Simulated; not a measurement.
# InP: stackings, part 3 of 4

This session works out how other stackings of the layers compare in energy and gap, starting from InP. The parent is relaxed first.

DFT PBE, scalar-relativistic, plane waves, PAW. The cell was made up by rule, so the compound may not exist in this form.

### Step 10. Relaxing it

input.yaml reads:

```yaml
crystal:
  lattice:
    - [4.2065607991, 0.0, 0.0]
    - [-2.1032803996, 3.6429885146, 0.0]
    - [0.0, 0.0, 13.8062721932]
  atoms:
    - { symbol: In, position: [0.0, 0.0, 0.0] }
    - { symbol: P, position: [0.0, 0.0, 0.1875] }
    - { symbol: In, position: [0.3333333333, 0.6666666667, 0.25] }
    - { symbol: P, position: [0.3333333333, 0.6666666667, 0.4375] }
    - { symbol: In, position: [0.6666666667, 0.3333333333, 0.5] }
    - { symbol: P, position: [0.6666666667, 0.3333333333, 0.6875] }
    - { symbol: In, position: [0.3333333333, 0.6666666667, 0.75] }
    - { symbol: P, position: [0.3333333333, 0.6666666667, 0.9375] }
basis:
  ecutwfc: 420
kpoints:
  mp_grid: { grid: [12, 12, 3] }
hamiltonian:
  xc: pbe
scf:
  occupations: { method: gaussian, width: 0.02 }
output:
  forces: true
  stress: true
  eigenvalues: true
  populations: true
relax:
  adjacent_minimum: "off"
  f_tol: 0.01
  max_steps: 45
  cell: { stress_tol: 0.05 }
```

Launch:

```sh
$ dft run input.yaml --threads 1 --pin off --max-ram 2560MiB --backend cpu --events-out ev --progress --plain --runs-dir out
```

Output:

```text
Warning: RAYON_NUM_THREADS=1 ignored (pool sized by the plan → 1); use --threads N
Engine: dft, aarch64-unknown-linux-gnu
Pseudopotentials: kind: paw
Pseudopotential: In, paw, valence charge 13, recommended cutoff 420 eV (normal), In.paw
Pseudopotential: P, paw, valence charge 5, recommended cutoff 420 eV (normal), P.paw
Functional definition: PBE
  parameter kappa = 0.804
  parameter beta = 0.06672455060314922
  exchange = pbe_x(kappa = kappa, mu = beta*pi^2/3)
  correlation = pbe_c(beta = beta)
Crystal: 8 atoms, lattice volume = 211.574 Å³
Basis set: ecut = 420 eV, 4097 PW (Γ), exchange–correlation on 60×60×192 points (8 copies of the dense FFT grid, shifted against one another)
Bands: 44, of which v1, the nominal top of the filled ones, is band 36 counted from 1 (35 counted from 0)
Symmetry: 12 space group operations
Space group: P63mc (ITA 186), of the structure as read, at distance tolerance 6.0e-5 Å
k-points: 38 of 432 (time reversal used)
Non-local potential: In, projectors of the file, l = 0: 2, l = 1: 2, l = 2: 2, l = 3: 2
Non-local potential: P, projectors of the file, l = 0: 2, l = 1: 2, l = 2: 2
PAW form: soft (Blöchl's): semilocal exchange-correlation on the pseudo side does not see the compensation charge
PAW one-centre angular grid: In, 590 points (default); XC on 64 Gauss nodes
PAW one-centre angular grid: P, 110 points (default); XC on 64 Gauss nodes
Initial density: superposition of atomic densities (neutral atoms: chi_scale 0, normalization atom), corrected by the library's trained network
Initial wavefunctions: pseudopotential atomic-orbital guess
Functional: x = pbe(κ = 0.804, μ = 0.2195149727645171), c = pbe(β = 0.06672455060314922)
SCF iter   1: F=—  HF=-25416.019822 eV  |F-HF|=—  |Δ(HF+E_count)|=         —  Δρ=1.75e-3  dr2=1.47e-2  ethr=1.77e-3  ⟨swp⟩=9.4  Hψ=8108  notcnv=0
preconditioner: auto → Resta (q_TF=auto, 2.280 Å⁻¹)  ε∞=3.7  [insulator: Δε(μ)=0.456 eV  Ē_g=13.130 eV  σ=0.020 eV  W_gap=1.00  n_scr=52 (ndim 8)  ℏωp=21.7 eV  f_vac=0.032  D(μ)=0.00/eV (n_scr^D=0)  ε∞_Penn≈3.7]
SCF iter   2: F=—  HF=-25416.013065 eV  |F-HF|=—  |Δ(HF+E_count)|=   6.76e-3  Δρ=8.23e-4  dr2=2.91e-3  ethr=2.04e-5  ⟨swp⟩=3.2  Hψ=3847  notcnv=0  defer=104
SCF iter   3: F=—  HF=-25416.013021 eV  |F-HF|=—  |Δ(HF+E_count)|=   4.47e-5  Δρ=2.57e-4  dr2=2.25e-4  ethr=4.05e-6  ⟨swp⟩=2.0  Hψ=2149  notcnv=0  defer=104
SCF iter   4: F=—  HF=-25416.013211 eV  |F-HF|=—  |Δ(HF+E_count)|=   1.90e-4  Δρ=9.75e-5  dr2=4.14e-5  ethr=3.13e-7  ⟨swp⟩=2.4  Hψ=2531  notcnv=0  defer=104
SCF iter   5: F=—  HF=-25416.013140 eV  |F-HF|=—  |Δ(HF+E_count)|=   7.07e-5  Δρ=2.04e-5  dr2=1.24e-6  ethr=5.76e-8  ⟨swp⟩=2.7  Hψ=2984  notcnv=0  defer=104
SCF iter   6: F=-25416.013144 eV  HF=-25416.013144 eV  |F-HF|=9.00e-8  |Δ(HF+E_count)|=   3.72e-6  Δρ=4.97e-6  dr2=6.90e-8  ethr=1.39e-10  ⟨swp⟩=10.2  Hψ=9056  notcnv=0
SCF 1 converged in 6 iterations: F = -25416.013144 eV  dr2 = 6.90e-8
relax step   1: F+E_penalty+E_count = -25416.01314410 eV  Δ(F+E_penalty+E_count) = +0.000e0 eV  max|allowed force component| = 6.714e-2 eV/Å  Δτ_max = 0.0000 Å  P = +0.006 GPa  Ω = 211.574 Å³  (6 SCF iters, dr2 threshold 1.00e-7 eV, accepted)
Crystal: 8 atoms, lattice volume = 211.589 Å³
Basis set: ecut = 420 eV, 4133 PW (Γ), exchange–correlation on 60×60×192 points (8 copies of the dense FFT grid, shifted against one another)
Initial density: handed on by an earlier stage of this run
Initial wavefunctions: those handed on with the density
iter 1 solved again at ethr=2.71e-7 eV; its pass at ethr=3.10e-3 eV (dr2=1.95e-4 eV) is discarded
SCF iter   1: F=—  HF=-25416.013743 eV  |F-HF|=—  |Δ(HF+E_count)|=         —  Δρ=2.74e-4  dr2=2.51e-4  ethr=2.71e-7  ⟨swp⟩=3.1  Hψ=8986  notcnv=0
preconditioner: auto → Resta (q_TF=auto, 2.280 Å⁻¹)  ε∞=3.7  [insulator: Δε(μ)=0.475 eV  Ē_g=13.115 eV  σ=0.020 eV  W_gap=1.00  n_scr=50 (ndim 8)  ℏωp=21.7 eV  f_vac=0.027  D(μ)=0.00/eV (n_scr^D=0)  ε∞_Penn≈3.7]
SCF iter   2: F=—  HF=-25416.013691 eV  |F-HF|=—  |Δ(HF+E_count)|=   5.26e-5  Δρ=1.35e-4  dr2=3.18e-5  ethr=2.71e-7  ⟨swp⟩=2.8  Hψ=3034  notcnv=0
SCF iter   3: F=—  HF=-25416.013690 eV  |F-HF|=—  |Δ(HF+E_count)|=   9.15e-7  Δρ=4.21e-5  dr2=2.61e-6  ethr=4.42e-8  ⟨swp⟩=2.5  Hψ=2499  notcnv=0
SCF iter   4: F=-25416.013691 eV  HF=-25416.013691 eV  |F-HF|=3.21e-8  |Δ(HF+E_count)|=   5.61e-7  Δρ=5.43e-6  dr2=9.01e-8  ethr=3.91e-10  ⟨swp⟩=8.3  Hψ=7900  notcnv=0
SCF 2 converged in 4 iterations: F = -25416.013691 eV  dr2 = 9.01e-8
relax step   2: F+E_penalty+E_count = -25416.01369054 eV  Δ(F+E_penalty+E_count) = -5.464e-4 eV  max|allowed force component| = 2.963e-2 eV/Å  Δτ_max = 0.0064 Å  P = +0.001 GPa  Ω = 211.589 Å³  energy of the carried Pulay correction = -3.281e-6 eV  (4 SCF iters, dr2 threshold 2.82e-7 eV, accepted)
Crystal: 8 atoms, lattice volume = 211.591 Å³
iter 1 solved again at ethr=3.93e-8 eV; its pass at ethr=3.10e-3 eV (dr2=2.83e-5 eV) is discarded
SCF iter   1: F=—  HF=-25416.013888 eV  |F-HF|=—  |Δ(HF+E_count)|=         —  Δρ=1.01e-4  dr2=3.32e-5  ethr=3.93e-8  ⟨swp⟩=3.1  Hψ=8688  notcnv=0
preconditioner: auto → Resta (q_TF=auto, 2.280 Å⁻¹)  ε∞=3.7  [insulator: Δε(μ)=0.474 eV  Ē_g=13.115 eV  σ=0.020 eV  W_gap=1.00  n_scr=52 (ndim 8)  ℏωp=21.7 eV  f_vac=0.027  D(μ)=0.00/eV (n_scr^D=0)  ε∞_Penn≈3.7]
SCF iter   2: F=—  HF=-25416.013874 eV  |F-HF|=—  |Δ(HF+E_count)|=   1.47e-5  Δρ=5.13e-5  dr2=4.15e-6  ethr=3.93e-8  ⟨swp⟩=2.6  Hψ=2653  notcnv=0
SCF iter   3: F=—  HF=-25416.013873 eV  |F-HF|=—  |Δ(HF+E_count)|=   2.13e-7  Δρ=1.61e-5  dr2=4.28e-7  ethr=5.76e-9  ⟨swp⟩=2.2  Hψ=2043  notcnv=0
SCF iter   4: F=-25416.013873 eV  HF=-25416.013873 eV  |F-HF|=2.73e-10  |Δ(HF+E_count)|=   1.71e-8  Δρ=2.27e-6  dr2=1.42e-8  ethr=7.62e-11  ⟨swp⟩=7.6  Hψ=7618  notcnv=0
SCF 3 converged in 4 iterations: F = -25416.013873 eV  dr2 = 1.42e-8
relax step   3: F+E_penalty+E_count = -25416.01387338 eV  Δ(F+E_penalty+E_count) = -1.828e-4 eV  max|allowed force component| = 2.773e-3 eV/Å  Δτ_max = 0.0030 Å  P = -0.000 GPa  Ω = 211.591 Å³  energy of the carried Pulay correction = -3.884e-6 eV  (4 SCF iters, dr2 threshold 5.49e-8 eV, accepted)
Initial wavefunctions: pseudopotential atomic-orbital guess (no wavefunctions were taken with the density)
iter 1 solved again at ethr=1.80e-7 eV; its pass at ethr=3.10e-3 eV (dr2=1.29e-4 eV) is discarded
SCF iter   1: F=—  HF=-25416.013997 eV  |F-HF|=—  |Δ(HF+E_count)|=         —  Δρ=5.02e-6  dr2=1.73e-8  ethr=1.80e-7  ⟨swp⟩=4.0  Hψ=13732  notcnv=0
eigensolver tolerance schedule: the retry pair's looser diagonalisation over-reported the residual by 7495.83 of it (diagonalisation noise at 0.77 of the residual, at the tolerance the schedule requests for it); recorded, not acted on — ethr = c·dr2/N_el stays at c = 1.0e-1
SCF iter   2: F=—  HF=-25416.013872 eV  |F-HF|=—  |Δ(HF+E_count)|=   1.25e-4  Δρ=2.59e-6  dr2=5.72e-9  ethr=2.40e-11  ⟨swp⟩=3.4  Hψ=3590  notcnv=0
SCF iter   3: F=—  HF=-25416.013872 eV  |F-HF|=—  |Δ(HF+E_count)|=   2.07e-7  Δρ=6.96e-7  dr2=1.23e-9  ethr=7.94e-12  ⟨swp⟩=2.0  Hψ=2104  notcnv=0
SCF iter   4: F=—  HF=-25416.013872 eV  |F-HF|=—  |Δ(HF+E_count)|=   6.62e-9  Δρ=2.44e-7  dr2=1.13e-10  ethr=1.71e-12  ⟨swp⟩=2.0  Hψ=2198  notcnv=0
SCF iter   5: F=-25416.013872 eV  HF=-25416.013872 eV  |F-HF|=3.27e-11  |Δ(HF+E_count)|=  9.79e-10  Δρ=8.23e-8  dr2=1.52e-11  ethr=1.00e-12  ⟨swp⟩=6.3  Hψ=6480  notcnv=0
SCF 4 converged in 5 iterations: F = -25416.013872 eV  dr2 = 1.52e-11
relax step   4: F+E_penalty+E_count = -25416.01387233 eV  Δ(F+E_penalty+E_count) = +1.048e-6 eV  max|allowed force component| = 2.778e-3 eV/Å  Δτ_max = 0.0000 Å  P = -0.000 GPa  Ω = 211.591 Å³  stress off target by 5.90e-3 GPa  SCF on the basis re-selected at this cell (its energy is not comparable with the rows above)  (5 SCF iters)
basis re-selected at this cell: Δ(F+E_penalty+E_count) = +1.048e-6 eV, ΔP = +0.000 GPa vs the last step (what re-selecting the basis moved, of the pressure what is left beyond the Pulay correction that the steps carried, after the strain that the cell walked since its last selection, with what the two solves' SCF thresholds leave and, on support functions, any second-order correction that the steps lacked; it is no measure of the basis error at this ecutwfc). This SCF's stress stands 5.90e-3 GPa from its target on what of the cell is left free (relax.cell.stress_tol is 5.00e-2 GPa) and its largest allowed force component is 2.78e-3 eV/Å (relax.f_tol is 1.00e-2 eV/Å): within both
SCF converged after 5 iterations
Free energy (F): -25416.013872 eV
Harris-Foulkes:  -25416.013872 eV  (|F-HF|=3.27e-11)
Internal energy: -25416.013872 eV  (E = F + TS)
E sigma→0 (E₀):  -25416.013872 eV
Fermi energy:    6.638353 eV
--- Per-component energies (eV) ---
  E_band       = -244.585979
  E_kinetic    = 1248.873207
  E_local      = -5717.371926  (includes V_loc(G=0)·N_el)
  E_nonlocal   = 1605.208956
  E_hartree    = 2252.051634
  E_xc         = -1103.997769
  E_vxc        = -636.255538  (∫ρ·V_xc dr)
  E_paw        = -18900.618311  (= ΣΔE_a)
  E_vpaw       = -1249.144282  (= ΣTr[D̂ρ^β])
  E_aug_tail   = 0.000114  (compensation charges beyond the density's cutoff)
  E_ewald      = -4800.159776
  E_smearing   = -0.000000  (= −TS)
  E_closure    = -0.000000  (closes the sum)
  Σ components = -25416.013872   (vs F -25416.013872, Δ=0.00e0)
--- Forces (eV/Å), atoms counted from 1 ---
  atom   1  In    -0.00000000    -0.00000000     0.00240082
  atom   2  P      0.00000000    -0.00000000    -0.00277786
  atom   3  In    -0.00000000     0.00000000     0.00203544
  atom   4  P     -0.00000000    -0.00000000    -0.00165843
  atom   5  In     0.00000000     0.00000000     0.00240082
  atom   6  P     -0.00000000     0.00000000    -0.00277786
  atom   7  In    -0.00000000    -0.00000000     0.00203544
  atom   8  P      0.00000000     0.00000000    -0.00165843
  max |Σ_I F_I| component: 7.33e-8 eV/Å
--- Stress (GPa, compression-positive) ---
        0.002492       0.000000       0.000000
        0.000000       0.002492       0.000000
        0.000000       0.000000      -0.005897
  P = ⅓ Tr σ = -0.0003 GPa (-0.003 kbar)
--- Band table (eV; the first three rows and the last of 38) ---
  k-point 0: bands = ["-7.8125", "-7.7656", "-7.7630", "-7.7141", "-7.7120", "-7.7120", "-7.7033", "-7.7033", "-7.6919", "-7.6919", "-7.6859", "-7.6859", "-7.5924", "-7.5924", "-7.5899", "-7.5899", "-7.5778", "-7.5778", "-7.5724", "-7.5724", "-4.8111", "-4.1921", "-4.1849", "-3.2425", "0.9070", "3.0166", "3.0350", "5.4699", "5.4699", "5.8647", "5.8647", "5.8969", "5.8969", "6.3533", "6.4012", "6.4012", "6.8749", "7.6612", "7.9492", "8.2086", "10.4210", "10.4210", "10.5507", "10.8514"]
  k-point 1: bands = ["-7.8061", "-7.7886", "-7.7395", "-7.7210", "-7.7102", "-7.7102", "-7.7061", "-7.7061", "-7.6898", "-7.6898", "-7.6870", "-7.6870", "-7.5918", "-7.5918", "-7.5906", "-7.5906", "-7.5763", "-7.5763", "-7.5736", "-7.5736", "-4.7375", "-4.5229", "-3.7821", "-3.4071", "1.2064", "1.9793", "4.2060", "5.4140", "5.5206", "5.5206", "5.6652", "5.6652", "6.1226", "6.1226", "6.3218", "6.3218", "7.6190", "7.7196", "7.8430", "8.1453", "10.5113", "10.5166", "10.5166", "10.7267"]
  k-point 2: bands = ["-7.8151", "-7.7721", "-7.7680", "-7.7192", "-7.7113", "-7.7090", "-7.6998", "-7.6988", "-7.6891", "-7.6884", "-7.6833", "-7.6819", "-7.5951", "-7.5934", "-7.5901", "-7.5885", "-7.5799", "-7.5777", "-7.5740", "-7.5713", "-4.7452", "-4.1327", "-4.1254", "-3.1948", "0.9399", "2.9778", "2.9972", "4.9809", "5.3508", "5.4395", "5.4802", "5.6420", "5.7724", "5.7958", "6.2847", "6.3341", "7.5673", "8.1154", "8.3624", "8.6119", "10.2811", "10.5436", "10.5762", "10.6318"]
  k-point 37: bands = ["-7.8372", "-7.8361", "-7.8315", "-7.8315", "-7.6754", "-7.6754", "-7.6586", "-7.6586", "-7.6542", "-7.6501", "-7.6436", "-7.6436", "-7.5993", "-7.5993", "-7.5932", "-7.5894", "-7.5849", "-7.5849", "-7.5720", "-7.5720", "-2.7939", "-2.7788", "-2.7710", "-2.7710", "1.0167", "1.0874", "1.0874", "1.2048", "3.0767", "3.0767", "3.6659", "3.6659", "4.2685", "4.7204", "4.7204", "4.7756", "9.0870", "9.0870", "9.3395", "10.1506", "10.6271", "10.6271", "11.6024", "11.6024"]
--- Relaxed structure (3 steps of the walk, 3 accepted, 1 SCFs on fresh bases) ---
  F+E_penalty+E_count = -25416.01387233 eV   max|allowed force component| = 2.778e-3 eV/Å   (the final SCF, on the basis selected at the relaxed cell)
  cell:  # Å, volume = 211.5914 Å³
    - [4.210142638888993, 2.8892054839808416e-11, -2.2660140815884944e-35]
    - [-2.1050713194695176, 3.646090478819476, 1.5179416081663125e-36]
    - [-7.437241180622878e-35, -3.718620590311439e-35, 13.783953387874988]
  atoms:
    - { symbol: In, position: [-2.3129646345818893e-17, -6.938893905522811e-18, -3.621679033006885e-5] }
    - { symbol: P, position: [-2.31296463458189e-17, -6.938893905522814e-18, 0.1877505953595809] }
    - { symbol: In, position: [0.33333333333333337, 0.6666666666666669, 0.2500771941593134] }
    - { symbol: P, position: [0.33333333333333337, 0.6666666666666669, 0.43720842727143583] }
    - { symbol: In, position: [0.6666666666666666, 0.3333333333333334, 0.49996378320967] }
    - { symbol: P, position: [0.6666666666666666, 0.3333333333333334, 0.6877505953595809] }
    - { symbol: In, position: [0.33333333333333337, 0.6666666666666669, 0.7500771941593134] }
    - { symbol: P, position: [0.33333333333333337, 0.6666666666666669, 0.9372084272714358] }
--- Löwdin populations: 8 sites ---
  site symbol       q [e]
     0     In     12.6929
     1      P      5.2670
     2     In     12.6931
     3      P      5.2623
     4     In     12.6929
     5      P      5.2670
     6     In     12.6931
     7      P      5.2623
  spilling = 0.002352 (of n_electrons = 72.000000)
```

Run time: 2.5 min. Hardware: 1 thread of Arm Neoverse V1, shared host; peak memory 0.56 GiB.

The steps of the relaxation:

```csv
step,energy from step 1 (eV/cell),largest force component (eV/Å),pressure (GPa),volume (Å³)
1,0.0000,0.0671,0.01,211.57
2,-0.0005,0.0296,0.00,211.59
3,-0.0007,0.0028,0.00,211.59
4,-0.0007,0.0028,0.00,211.59
```

Step 1 is the start. Step 4 repeats the geometry before on a plane-wave basis chosen anew for that cell, so the energy can jump there without any move; the table keeps such jumps.

| input's cell | before | after | change |
| --- | --- | --- | --- |
| a (Å) | 4.207 | 4.210 | +0.1 % |
| b (Å) | 4.207 | 4.210 | +0.1 % |
| c (Å) | 13.806 | 13.784 | -0.2 % |
| volume (Å³/atom) | 26.45 | 26.45 | +0.0 % |

By site:

```csv
atom,Löwdin electrons
In1,12.69
P2,5.27
In3,12.69
P4,5.26
In5,12.69
P6,5.27
In7,12.69
P8,5.26
```

The Löwdin counts miss 0.17 of the 72 electrons, which the atomic orbitals do not span, so they are no charges.

### Step 11. Changed: ecutwfc 500 eV, mp_grid.grid [18, 18, 4], occupations.method fermi_dirac, occupations.width 0.025

input.yaml reads:

```yaml
crystal:
  lattice:
    - [4.2101426389, 0.0, 0.0]
    - [-2.1050713195, 3.6460904788, 0.0]
    - [0.0, 0.0, 13.7839533879]
  atoms:
    - { symbol: In, position: [0.0, 0.0, -3.62168e-05] }
    - { symbol: P, position: [0.0, 0.0, 0.1877505954] }
    - { symbol: In, position: [0.3333333333, 0.6666666667, 0.2500771942] }
    - { symbol: P, position: [0.3333333333, 0.6666666667, 0.4372084273] }
    - { symbol: In, position: [0.6666666667, 0.3333333333, 0.4999637832] }
    - { symbol: P, position: [0.6666666667, 0.3333333333, 0.6877505954] }
    - { symbol: In, position: [0.3333333333, 0.6666666667, 0.7500771942] }
    - { symbol: P, position: [0.3333333333, 0.6666666667, 0.9372084273] }
basis:
  ecutwfc: "500 eV"
kpoints:
  mp_grid: { grid: [18, 18, 4] }
hamiltonian:
  xc: pbe
scf:
  occupations: { method: fermi_dirac, width: 0.025 }
output:
  forces: true
  eigenvalues: true
  stress: true
```

Launch:

```sh
$ dft run input.yaml --threads 1 --pin off --max-ram 2560MiB --backend cpu --events-out ev --progress --plain --runs-dir out
```

Output, cut to the lines that bear on the results:

```text
Warning: RAYON_NUM_THREADS=1 ignored (pool sized by the plan → 1); use --threads N
[...]
Pseudopotentials: kind: paw
Pseudopotential: In, paw, valence charge 13, recommended cutoff 420 eV (normal), In.paw
Pseudopotential: P, paw, valence charge 5, recommended cutoff 420 eV (normal), P.paw
Functional definition: PBE
[...]
Crystal: 8 atoms, lattice volume = 211.591 Å³
[...]
  atom   5  In     0.00000000     0.00000000     0.00223663
  atom   6  P      0.00000000     0.00000000    -0.00257885
  atom   7  In     0.00000000    -0.00000000     0.00197660
  atom   8  P      0.00000000     0.00000000    -0.00162602
[...]
--- Stress (GPa, compression-positive) ---
       -0.000392       0.000000      -0.000000
        0.000000      -0.000392      -0.000000
       -0.000000      -0.000000      -0.007341
  P = ⅓ Tr σ = -0.0027 GPa (-0.027 kbar)
--- Band table (eV; the first three rows and the last of 111) ---
[...]
```

Run time: 2.1 min. Hardware: 1 thread of Arm Neoverse V1, shared host; peak memory 1.1 GiB.

| run | ending | energy change | pressure (GPa) | gap (eV) | force (eV/Å) | cycles | time |
| --- | --- | --- | --- | --- | --- | --- | --- |
| step 10 | converged | 0 | 0.0 | 0.47 | 0.00 | - | 2.5 min |
| variant | converged | -1.0 meV/atom (σ→0) | 0.0 | 0.47 | 0.00 | 6 | 2.1 min |

Changing the cutoff, k-point mesh and smearing moves the energy by -1.0 meV/atom (σ→0 values). More than one kind of setting changed, and this run alone doesn't tell their shares apart.

From the relaxation run:

```
excess energy (meV/atom) : -2.9
layer spacing (Å)        : 3.446
a (Å)                    : 4.210
gap on the mesh (eV)     : 0.47
```

### Step 12. Building the stacking ABCACB (hkkhkk)

Close-packed layers are stacked in the order given (tetrahedral net, a letter for each double layer) and fully relaxed; h and k in a name mark layers with hexagonal and cubic surroundings. Energies count from the base stacking, -3176.9988 eV an atom.

The cell holds 6 In, 6 P: a = 4.207 Å, b = 4.207 Å, c = 20.709 Å, α = 90.00°, β = 90.00°, γ = 120.00°.

### Step 13. Relaxing it

input.yaml reads:

```yaml
crystal:
  lattice:
    - [4.2065607991, 0.0, 0.0]
    - [-2.1032803996, 3.6429885146, 0.0]
    - [0.0, 0.0, 20.7094082898]
  atoms:
    - { symbol: In, position: [0.0, 0.0, 0.0] }
    - { symbol: P, position: [0.0, 0.0, 0.125] }
    - { symbol: In, position: [0.3333333333, 0.6666666667, 0.1666666667] }
    - { symbol: P, position: [0.3333333333, 0.6666666667, 0.2916666667] }
    - { symbol: In, position: [0.6666666667, 0.3333333333, 0.3333333333] }
    - { symbol: P, position: [0.6666666667, 0.3333333333, 0.4583333333] }
    - { symbol: In, position: [0.0, 0.0, 0.5] }
    - { symbol: P, position: [0.0, 0.0, 0.625] }
    - { symbol: In, position: [0.6666666667, 0.3333333333, 0.6666666667] }
    - { symbol: P, position: [0.6666666667, 0.3333333333, 0.7916666667] }
    - { symbol: In, position: [0.3333333333, 0.6666666667, 0.8333333333] }
    - { symbol: P, position: [0.3333333333, 0.6666666667, 0.9583333333] }
basis:
  ecutwfc: 420
kpoints:
  mp_grid: { grid: [12, 12, 2] }
hamiltonian:
  xc: pbe
scf:
  occupations: { method: gaussian, width: 0.02 }
output:
  forces: true
  stress: true
  eigenvalues: true
  populations: true
  write_density: true
  write_potential: true
  elf: true
  volumetric_format: npy
relax:
  adjacent_minimum: "off"
  f_tol: 0.01
  max_steps: 45
  cell: { stress_tol: 0.05 }
```

Launch:

```sh
$ dft run input.yaml --threads 1 --pin off --max-ram 2560MiB --backend cpu --events-out ev --progress --plain --runs-dir out
```

Output, cut to the lines that bear on the results:

```text
Warning: RAYON_NUM_THREADS=1 ignored (pool sized by the plan → 1); use --threads N
[...]
Pseudopotentials: kind: paw
Pseudopotential: In, paw, valence charge 13, recommended cutoff 420 eV (normal), In.paw
Pseudopotential: P, paw, valence charge 5, recommended cutoff 420 eV (normal), P.paw
Functional definition: PBE
[...]
Crystal: 12 atoms, lattice volume = 317.360 Å³
[...]
relax step   4: F+E_penalty+E_count = -38124.03160582 eV  Δ(F+E_penalty+E_count) = -7.956e-5 eV  max|allowed force component| = 1.161e-3 eV/Å  Δτ_max = 0.0015 Å  P = +0.000 GPa  Ω = 317.411 Å³  energy of the carried Pulay correction = -1.105e-5 eV  (5 SCF iters, dr2 threshold 1.46e-8 eV, accepted)
[...]
SCF iter   4: F=-38124.031620 eV  HF=-38124.031620 eV  |F-HF|=2.69e-10  |Δ(HF+E_count)|=   1.27e-8  Δρ=1.09e-7  dr2=4.09e-11  ethr=1.00e-12  ⟨swp⟩=9.3  Hψ=13757  notcnv=0
[...]
```

(Continued in part 4 of 4.)
